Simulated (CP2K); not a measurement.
# GFN1-xTB run of SnSiNH7 (SMILES N[SiH2][SnH3])

What is the vertical singlet–triplet gap of SnSiNH7 at GFN1-xTB? 

Program for the calculation: CP2K 2026.2.

1 further run of the same task is left out (set aside as unsound or not needed).

### 1 The system as given

The species is SnSiNH7 (10 atoms), meant as a singlet with charge 0. SMILES: `N[SiH2][SnH3]`. The shape comes from GFN2-xTB, which is rough for such elements, and wasn't checked as a minimum. This is one conformer, not always the lowest.

Bond lengths: N1–Si2 1.710 Å, Si2–Sn3 2.511 Å, N1–H4 1.007 Å, N1–H5 1.006 Å, Si2–H6 1.454 Å, Si2–H7 1.464 Å, Sn3–H8 1.679 Å, Sn3–H9 1.673 Å, Sn3–H10 1.673 Å. Some angles: N1–Si2–Sn3 105.1°, N1–Si2–H6 106.6°, N1–Si2–H7 117.0°, Sn3–Si2–H6 110.5°, Sn3–Si2–H7 107.6°, Si2–N1–H4 119.9°, Si2–N1–H5 119.0°, Si2–Sn3–H8 116.3°, Si2–Sn3–H9 117.9°, Si2–Sn3–H10 115.4°.

### 2 Energy and gradient at GFN1-xTB

Input file molecule.xyz:

```xyz
10

N     -1.541390     0.539180    -0.859500
Si     0.091620     0.908600    -0.513080
Sn     0.872840    -0.935090     1.002530
H     -1.799500    -0.399750    -1.117180
H     -2.091870     1.203050    -1.378000
H      0.089360     2.180690     0.190830
H      1.014930     0.969240    -1.647710
H      0.734920    -2.498760     0.406140
H      0.136880    -1.083110     2.497870
H      2.492210    -0.884040     1.418100
```

Input file run.inp:

```
&GLOBAL
 PROJECT_NAME run
 RUN_TYPE ENERGY_FORCE
 PRINT_LEVEL MEDIUM
&END GLOBAL
&FORCE_EVAL
 METHOD QUICKSTEP
 &DFT
  CHARGE 0
  MULTIPLICITY 1
  &QS
   METHOD XTB
   EPS_DEFAULT 1.0E-10
   &XTB
    GFN_TYPE 1
    CHECK_ATOMIC_CHARGES F
   &END XTB
  &END QS
  &POISSON
   PERIODIC NONE
   POISSON_SOLVER ANALYTIC
  &END POISSON
  # self-consistent field
  &SCF
   SCF_GUESS ATOMIC
   EPS_SCF 1.0E-07
   MAX_SCF 150
   &DIAGONALIZATION
    ALGORITHM STANDARD
   &END DIAGONALIZATION
   &MIXING
    METHOD BROYDEN_MIXING
    ALPHA 0.4
    NBUFFER 8
   &END MIXING
  &END SCF
  # extra output
  &PRINT
   &MOMENTS
    PERIODIC F
    REFERENCE COM
    MAX_MOMENT 1
   &END MOMENTS
   &MO ON
    ENERGIES T
    OCCUPATION_NUMBERS T
    NDIGITS 6
    &EACH
     QS_SCF 0
    &END EACH
    ADD_LAST NUMERIC
   &END MO
   &HIRSHFELD OFF
   &END HIRSHFELD
  &END PRINT
 &END DFT
 &SUBSYS
  &CELL
   ABC [angstrom] 20.6 20.7 20.1
   PERIODIC NONE
  &END CELL
  &TOPOLOGY
   COORD_FILE_NAME molecule.xyz
   COORD_FILE_FORMAT XYZ
   &CENTER_COORDINATES
   &END CENTER_COORDINATES
  &END TOPOLOGY
 &END SUBSYS
 # extra output
 &PRINT
  &FORCES ON
  &END FORCES
 &END PRINT
&END FORCE_EVAL
```

Command:

```console
$ OMP_NUM_THREADS=1 cp2k.psmp -i run.inp -o run.out
```

Output:

```text
CP2K| version string:                                       CP2K version 2026.2
[...]
 GLOBAL| Method name                                                        CP2K
[...]
 GLOBAL| Run type                                                   ENERGY_FORCE
[...]
                             - Atoms:                                         10
[...]
                             - Spherical basis functions:                     36
[...]
 Number of electrons:                                                         20
[...]
     1 NoMix/Diag. 0.40E+00    0.0     0.50305689       -11.3159078093 -1.13E+01
[...]
    74 Broy./Diag. 0.40E+00    0.0     0.00000008       -11.3624981230  2.31E-08
  *** SCF run converged in    74 steps ***
[...]
 TB_DIPOLE| Moment [Debye]         -1.55512733       0.82345057      -1.76656613
 TB_DIPOLE| Derivative [a.u.]       0.00000000       0.00000000       0.00000000
[...]
 ENERGY| Total FORCE_EVAL ( QS ) energy [hartree]            -11.362498129556215
 FORCES| Atomic forces [hartree/bohr]
 FORCES|   Atom     x               y               z               |f|
 FORCES|      1  1.06791300E-02  1.36706137E-03 -7.37128996E-03   1.30479343E-02
 FORCES|      2  4.73497477E-03  3.79781829E-03  2.85753073E-03   6.70886665E-03
 FORCES|      3  2.63257507E-03 -5.86634707E-03  3.37964734E-03   7.26405504E-03
 FORCES|      4 -6.13207068E-03 -7.92831355E-04  1.47716921E-03   6.35711422E-03
 FORCES|      5 -8.03809054E-03 -4.30398711E-04  1.73798653E-04   8.05148114E-03
 FORCES|      6 -2.56849522E-04 -1.92740830E-04 -3.20879935E-03   3.22482774E-03
 FORCES|      7 -3.62147923E-03  2.17841596E-03  1.56391639E-03   4.50626702E-03
 FORCES|      8 -5.41485632E-05  4.74894911E-04  9.54273961E-05   4.87404997E-04
 FORCES|      9 -1.86427627E-04  9.44057520E-05  3.24244806E-04   3.85749142E-04
 FORCES|     10  2.42386321E-04 -6.30278322E-04  7.08354771E-04   9.78656412E-04
 FORCES| Sum    -8.10712174E-17 -1.39753660E-16  3.36102673E-18
 FORCES| Total atomic force                                       1.61601127E-16
[...]
```

Run time: 0.42 s. Hardware: 1 thread of Arm Neoverse V1, shared host.

### 3 The triplet at the same level

molecule.xyz is that of step 2.

Input file calc.inp:

```
&FORCE_EVAL
  METHOD QUICKSTEP
  &DFT
    CHARGE 0
    MULTIPLICITY 3
    UKS T
    &QS
      METHOD XTB
      EPS_DEFAULT 1.0E-10
      &XTB
        GFN_TYPE 1
        CHECK_ATOMIC_CHARGES F
      &END XTB
    &END QS
    &POISSON
      PERIODIC NONE
      POISSON_SOLVER ANALYTIC
    &END POISSON
    &SCF
      SCF_GUESS ATOMIC
      EPS_SCF 1.0E-07
      MAX_SCF 80
      ADDED_MOS 2
      &DIAGONALIZATION
        ALGORITHM STANDARD
      &END DIAGONALIZATION
      &MIXING
        METHOD BROYDEN_MIXING
        ALPHA 0.2
        NBUFFER 8
      &END MIXING
    &END SCF
    &PRINT
      &MOMENTS
        PERIODIC F
        REFERENCE COM
        MAX_MOMENT 1
      &END MOMENTS
      &MO ON
        ENERGIES T
        OCCUPATION_NUMBERS T
        NDIGITS 6
        &EACH
          QS_SCF 0
        &END EACH
        ADD_LAST NUMERIC
      &END MO
      &HIRSHFELD OFF
      &END HIRSHFELD
    &END PRINT
  &END DFT
  &SUBSYS
    &CELL
      ABC [angstrom] 20.6 20.7 20.1
      PERIODIC NONE
    &END CELL
    &TOPOLOGY
      COORD_FILE_NAME molecule.xyz
      COORD_FILE_FORMAT XYZ
      &CENTER_COORDINATES
      &END CENTER_COORDINATES
    &END TOPOLOGY
  &END SUBSYS
  &PRINT
    &FORCES ON
    &END FORCES
  &END PRINT
&END FORCE_EVAL

&GLOBAL
  PROJECT calc
  RUN_TYPE ENERGY_FORCE
  PRINT_LEVEL MEDIUM
&END GLOBAL
```

Command:

```console
$ OMP_NUM_THREADS=1 cp2k.psmp -i calc.inp -o calc.out
```

Output:

```text
CP2K| version string:                                       CP2K version 2026.2
[...]
 GLOBAL| Method name                                                        CP2K
[...]
 GLOBAL| Run type                                                   ENERGY_FORCE
[...]
                             - Atoms:                                         10
[...]
                             - Spherical basis functions:                     36
[...]
 Number of electrons:                                                         11
[...]
     1 NoMix/Diag. 0.20E+00    0.0     0.62444678       -11.1291782360 -1.11E+01
[...]
    53 Broy./Diag. 0.20E+00    0.0     2.3701E-09       -11.1632020341 -7.74E-08
  *** SCF run converged in    53 steps ***
[...]
 TB_DIPOLE| Moment [Debye]         -0.56504317       0.12179098      -0.85054048
 TB_DIPOLE| Derivative [a.u.]       0.00000000       0.00000000       0.00000000
[...]
 ENERGY| Total FORCE_EVAL ( QS ) energy [hartree]            -11.163202035688935
 FORCES| Atomic forces [hartree/bohr]
 FORCES|   Atom     x               y               z               |f|
 FORCES|      1 -6.29205239E-03 -3.91997336E-03 -9.82953268E-03   1.23116135E-02
 FORCES|      2  3.34372909E-02  2.66456899E-02  4.22395548E-03   4.29637872E-02
 FORCES|      3 -1.16101324E-02 -1.20149146E-02  4.62573973E-04   1.67142850E-02
 FORCES|      4 -4.78478507E-03 -4.12438185E-03  1.71565005E-03   6.54584975E-03
 FORCES|      5 -9.25731872E-03  1.89464121E-03  4.18872659E-03   1.03360072E-02
 FORCES|      6 -7.81859209E-03  2.47033947E-03 -3.19951221E-03   8.80169516E-03
 FORCES|      7 -2.12490519E-03 -7.41453506E-03  6.39267414E-03   1.00178259E-02
 FORCES|      8  6.00671013E-03 -1.39499531E-02 -2.80086467E-03   1.54443064E-02
 FORCES|      9 -1.77325449E-03  7.28360473E-03  1.97287249E-03   7.75161630E-03
 FORCES|     10  4.21703929E-03  3.12948264E-03 -3.12654317E-03   6.11165724E-03
 FORCES| Sum    -2.90566182E-16 -1.72604986E-16  1.28369537E-16
 FORCES| Total atomic force                                       3.61524447E-16
[...]
```

It took 0.46 s on 1 thread of Arm Neoverse V1, shared host.

### 4 Summary of results

Level: GFN1-xTB.

```
                                          quantity         value
                             singlet: total energy  -11.36250 Eh
singlet: dipole moment (from atomic charges alone)        2.49 D
                              singlet: HOMO energy     -11.22 eV
                        singlet: dispersion energy  -8.11 kJ/mol
                 singlet: largest force on an atom    0.671 eV/Å
                             triplet: total energy  -11.16320 Eh
triplet: dipole moment (from atomic charges alone)        1.03 D
       triplet: HOMO energy (highest over α and β)      -5.55 eV
                        triplet: dispersion energy  -8.11 kJ/mol
                 triplet: largest force on an atom    2.209 eV/Å
  vertical energy of the triplet above the singlet      5.423 eV
```

The method runs without spin polarisation, so open shells lack the exchange term that lowers high spin: such gaps come out too high and can have the wrong sign. The largest force (singlet) is 0.67 eV/Å: the shape isn't a stationary point for this species at this level. At this shape the triplet lies 5.42 eV (125 kcal/mol) above the singlet. The dipole (singlet) comes from point charges on the atoms alone, without atomic dipoles, so it is partial. The dipole (triplet) comes from point charges on the atoms alone, without atomic dipoles, so it is partial.
